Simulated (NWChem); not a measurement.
**the pair BSiH4F···CH2FN, step by step**

Wanted: the energy (singlet CH6BF2NSi, MP2/def2-SVP), then a single-point energy (singlet BSiH4F, MP2/def2-SVP), then a single-point energy (singlet CH2FN, MP2/def2-SVP), then a single-point energy (singlet BSiH4F, MP2/def2-SVP), then a single-point energy (singlet CH2FN, MP2/def2-SVP) of CH6BF2NSi and its partners. 

The calculation is run with NWChem 7.3.0.

**1. The molecule**

The species is CH6BF2NSi (12 atoms), meant as a singlet with charge 0. The two molecules were placed rigidly side by side, at 0.85 times their contact distance; the pair isn't optimised.

Bond lengths: F1–B2 1.321 Å, B2–Si3 2.035 Å, N8–C9 1.242 Å, C9–F10 1.328 Å, B2–H4 1.203 Å, Si3–H5 1.490 Å, Si3–H6 1.491 Å, Si3–H7 1.487 Å, N8–H11 1.016 Å, C9–H12 1.092 Å. Some angles: F1–B2–Si3 121.0°, N8–C9–F10 120.0°, F1–B2–H4 116.1°, Si3–B2–H4 122.9°, B2–Si3–H5 109.0°, B2–Si3–H6 108.5°, B2–Si3–H7 113.6°, N8–C9–H12 129.8°, F10–C9–H12 110.2°, C9–N8–H11 110.6°.

**2. The energy at MP2/def2-SVP (run 1)**

Contents of ch6bf2nsi.nw:

```
start ch6bf2nsi
memory stack 880 mb heap 220 mb global 1100 mb
charge 0

geometry units bohr noautosym nocenter noautoz
   F  -2.62320442 -3.00795266  1.09288531
   B  -0.36932807 -2.19007919  0.39784404
   Si  0.25995073  1.54080709 -0.29209497
   H   1.25602537 -3.77026818  0.21510752
   H   1.36884202  1.82218731 -2.86439017
   H   2.16214904  2.48226865  1.55964766
   H  -2.05439686  3.12307478 -0.10898051
   N  -6.78814190  2.54126590  5.23835861
   C  -4.67716664  2.06384549  4.33064757
   F  -2.86010049  3.79474013  4.39765725
   H  -7.96224764  1.03551322  5.04201607
   H  -3.99147952  0.34614113  3.41641696
end

basis spherical bse
   * library def2-SVP
end

scf
   thresh 1e-08
   maxiter 80
   noprint "final vectors analysis"
end

mp2
   freeze core 10
   tight
end

task mp2 energy
```

Launch:

```
$ nwchem ch6bf2nsi.nw > ch6bf2nsi.out
```

The log of the run, cut to the lines that bear on the results:

```text
[...]
  functions       =   118
[...]
  wavefunction    = RHF
[...]
         Total SCF energy =   -607.959464369658
      One-electron energy =  -1364.228730844610
      Two-electron energy =    493.195186843342
 Nuclear repulsion energy =    263.074079631610
        Time for solution =     21.3s
[...]
          Total MP2 energy          -608.811057748206
[...]
```

Run time: 27 s. Hardware: 1 thread of Intel Xeon Platinum 8488C (Sapphire Rapids), shared host; peak memory 0.51 GiB.

**3. BSiH4F: a single-point energy at MP2/def2-SVP (run 2)**

Contents of bfh4si.nw:

```
start bfh4si
title "BFH4Si"
memory total 2200 mb
geometry units au noautosym nocenter noautoz
   F   -2.62320442  -3.00795266   1.09288531
   B   -0.36932807  -2.19007919   0.39784404
   Si   0.25995073   1.54080709  -0.29209497
   H    1.25602537  -3.77026818   0.21510752
   H    1.36884202   1.82218731  -2.86439017
   H    2.16214904   2.48226865   1.55964766
   H   -2.05439686   3.12307478  -0.10898051
end
basis "ao basis" spherical bse
   * library def2-SVP
end
scf
   thresh 1e-08
   maxiter 80
   print low
end
mp2
   freeze core 7
   tight
end
task mp2 energy
```

Launch:

```
$ nwchem bfh4si.nw > bfh4si.out
```

The log of the run, cut to the lines that bear on the results:

```text
[...]
  functions       =    66
[...]
  wavefunction    = RHF
[...]
         Total SCF energy =   -415.218131739830
      One-electron energy =   -751.414953738507
      Two-electron energy =    247.674281262316
 Nuclear repulsion energy =     88.522540736360
        Time for solution =      3.7s
[...]
          Total MP2 energy          -415.588026919340
[...]
```

Run time: 5.4 s. Hardware: 1 thread of Intel Xeon Platinum 8488C (Sapphire Rapids), shared host; peak memory 0.13 GiB.

**4. CH2FN: a single-point energy at MP2/def2-SVP (run 3)**

Contents of geom.nw:

```
start geom
title "CH2FN mp2"
memory total 2200 mb
charge 0

geometry units angstroms noautosym nocenter noautoz
  N       -3.592130       1.344780       2.772020
  C       -2.475050       1.092140       2.291680
  F       -1.513500       2.008090       2.327140
  H       -4.213440       0.547970       2.668120
  H       -2.112200       0.183170       1.807890
end

basis spherical bse
  * library def2-SVP
end

scf
  thresh 1e-08
  maxiter 80
  noprint "final vectors analysis"
end

mp2
  freeze core 3
  tight
end

task mp2 energy
```

Launch:

```
$ nwchem geom.nw > geom.out
```

The log of the run, cut to the lines that bear on the results:

```text
[...]
  functions       =    52
[...]
  wavefunction    = RHF
[...]
         Total SCF energy =   -192.744770163188
      One-electron energy =   -401.147002846064
      Two-electron energy =    139.844545722084
 Nuclear repulsion energy =     68.557686960791
        Time for solution =      1.7s
[...]
          Total MP2 energy          -193.222324868407
[...]
```

Wall time 2.7 s (1 thread of Intel Xeon Platinum 8488C (Sapphire Rapids), shared host); peak memory 0.12 GiB.

**5. BSiH4F among ghost functions: a single-point energy at MP2/def2-SVP (with ghost functions) (run 4)**

Contents of input.nw:

```
start input
title "BFH4Si"
memory total 2200 mb

geometry noautosym nocenter noautoz
 F     -1.388140    -1.591740     0.578330
 B     -0.195440    -1.158940     0.210530
 Si     0.137560     0.815360    -0.154570
 H      0.664660    -1.995140     0.113830
 H      0.724360     0.964260    -1.515770
 H      1.144160     1.313560     0.825330
 H     -1.087140     1.652660    -0.057670
 bqN     -3.592130     1.344780     2.772020
 bqC     -2.475050     1.092140     2.291680
 bqF     -1.513500     2.008090     2.327140
 bqH     -4.213440     0.547970     2.668120
 bqH     -2.112200     0.183170     1.807890
end

basis "ao basis" spherical bse
 F library def2-SVP
 B library def2-SVP
 Si library def2-SVP
 H library def2-SVP
 bqN library N def2-SVP
 bqC library C def2-SVP
 bqF library F def2-SVP
 bqH library H def2-SVP
end

scf
 thresh 1e-08
 maxiter 80
 print low
end

mp2
 freeze core 7
 tight
end

task mp2 energy
```

Launch:

```
$ nwchem input.nw > input.out
```

The log of the run, cut to the lines that bear on the results:

```text
[...]
  functions       =   118
[...]
  wavefunction    = RHF
[...]
         Total SCF energy =   -415.219603632869
      One-electron energy =   -751.399401790902
      Two-electron energy =    247.657251065088
 Nuclear repulsion energy =     88.522547092946
        Time for solution =     16.1s
[...]
          Total MP2 energy          -415.590481242133
[...]
```

Wall time 21 s (1 thread of Intel Xeon Platinum 8488C (Sapphire Rapids), shared host); peak memory 0.33 GiB.

**6. CH2FN among ghost functions: the energy at MP2/def2-SVP (with ghost functions) (run 5)**

Contents of ch2fn.nw:

```
start ch2fn
title "CH2FN"
memory 2200 mb

geometry units bohr noautosym nocenter noautoz
N   -6.78814190   2.54126590   5.23835861
C   -4.67716664   2.06384549   4.33064757
F   -2.86010049   3.79474013   4.39765725
H   -7.96224764   1.03551322   5.04201607
H   -3.99147952   0.34614113   3.41641696
bqF     -2.623204    -3.007953     1.092885
bqB     -0.369328    -2.190079     0.397844
bqSi     0.259951     1.540807    -0.292095
bqH      1.256025    -3.770268     0.215108
bqH      1.368842     1.822187    -2.864390
bqH      2.162149     2.482269     1.559648
bqH     -2.054397     3.123075    -0.108981
end

basis spherical bse
N library def2-SVP
C library def2-SVP
F library def2-SVP
H library def2-SVP
bqF library F def2-SVP
bqB library B def2-SVP
bqSi library Si def2-SVP
bqH library H def2-SVP
end

scf
thresh 1e-08
maxiter 80
noprint "final vectors analysis"
end

mp2
freeze core 3
tight
end

task mp2 energy
```

Launch:

```
$ nwchem ch2fn.nw > ch2fn.out
```

The log of the run, cut to the lines that bear on the results:

```text
[...]
  functions       =   118
[...]
  wavefunction    = RHF
[...]
         Total SCF energy =   -192.746249231437
      One-electron energy =   -401.116239052826
      Two-electron energy =    139.812307729226
 Nuclear repulsion energy =     68.557682092163
        Time for solution =     15.3s
[...]
          Total MP2 energy          -193.225028485406
[...]
```

Wall time 20 s (1 thread of Intel Xeon Platinum 8488C (Sapphire Rapids), shared host); peak memory 0.34 GiB.

**7. Outcome**

| quantity | value |
| --- | --- |
| run 1, MP2/def2-SVP: total energy | -608.81106 Eh |
| run 1, MP2/def2-SVP: correlation energy (10 core orbitals frozen) | -851.6 mEh |
| BSiH4F: total energy | -415.58803 Eh |
| BSiH4F: correlation energy (7 core orbitals frozen) | -369.9 mEh |
| CH2FN: total energy | -193.22232 Eh |
| CH2FN: correlation energy (3 core orbitals frozen) | -477.6 mEh |
| BSiH4F among ghost functions: total energy | -415.59048 Eh |
| BSiH4F among ghost functions: correlation energy (7 core orbitals frozen) | -370.9 mEh |
| CH2FN among ghost functions: total energy | -193.22503 Eh |
| CH2FN among ghost functions: correlation energy (3 core orbitals frozen) | -478.8 mEh |
| interaction energy of the rigid parts BSiH4F and CH2FN (parts in their own basis; closest atoms 2.28 Å apart) | -0.019 eV |
| interaction energy of the rigid parts BSiH4F and CH2FN (parts in the whole basis, counterpoise; closest atoms 2.28 Å apart) | 0.121 eV |

**Reading.** The interaction energy of the rigid parts BSiH4F and CH2FN (parts in their own basis; closest atoms 2.28 Å apart) is −0.02 eV (−0.4 kcal/mol). Without counterpoise this holds the superposition error of the basis. The interaction energy of the rigid parts BSiH4F and CH2FN (parts in the whole basis, counterpoise; closest atoms 2.28 Å apart) is 0.12 eV (11.7 kJ/mol): the parts repel at this shape. The basis-set superposition error is 13.5 kJ/mol. It is larger than the uncorrected attraction, which is thus an artefact of the basis. Mulliken charges (run 1, MP2/def2-SVP) run from -0.30 on F10 to +0.36 on Si3; they depend strongly on the basis. Mulliken charges (CH2FN) run from -0.30 on F3 to +0.37 on C2.
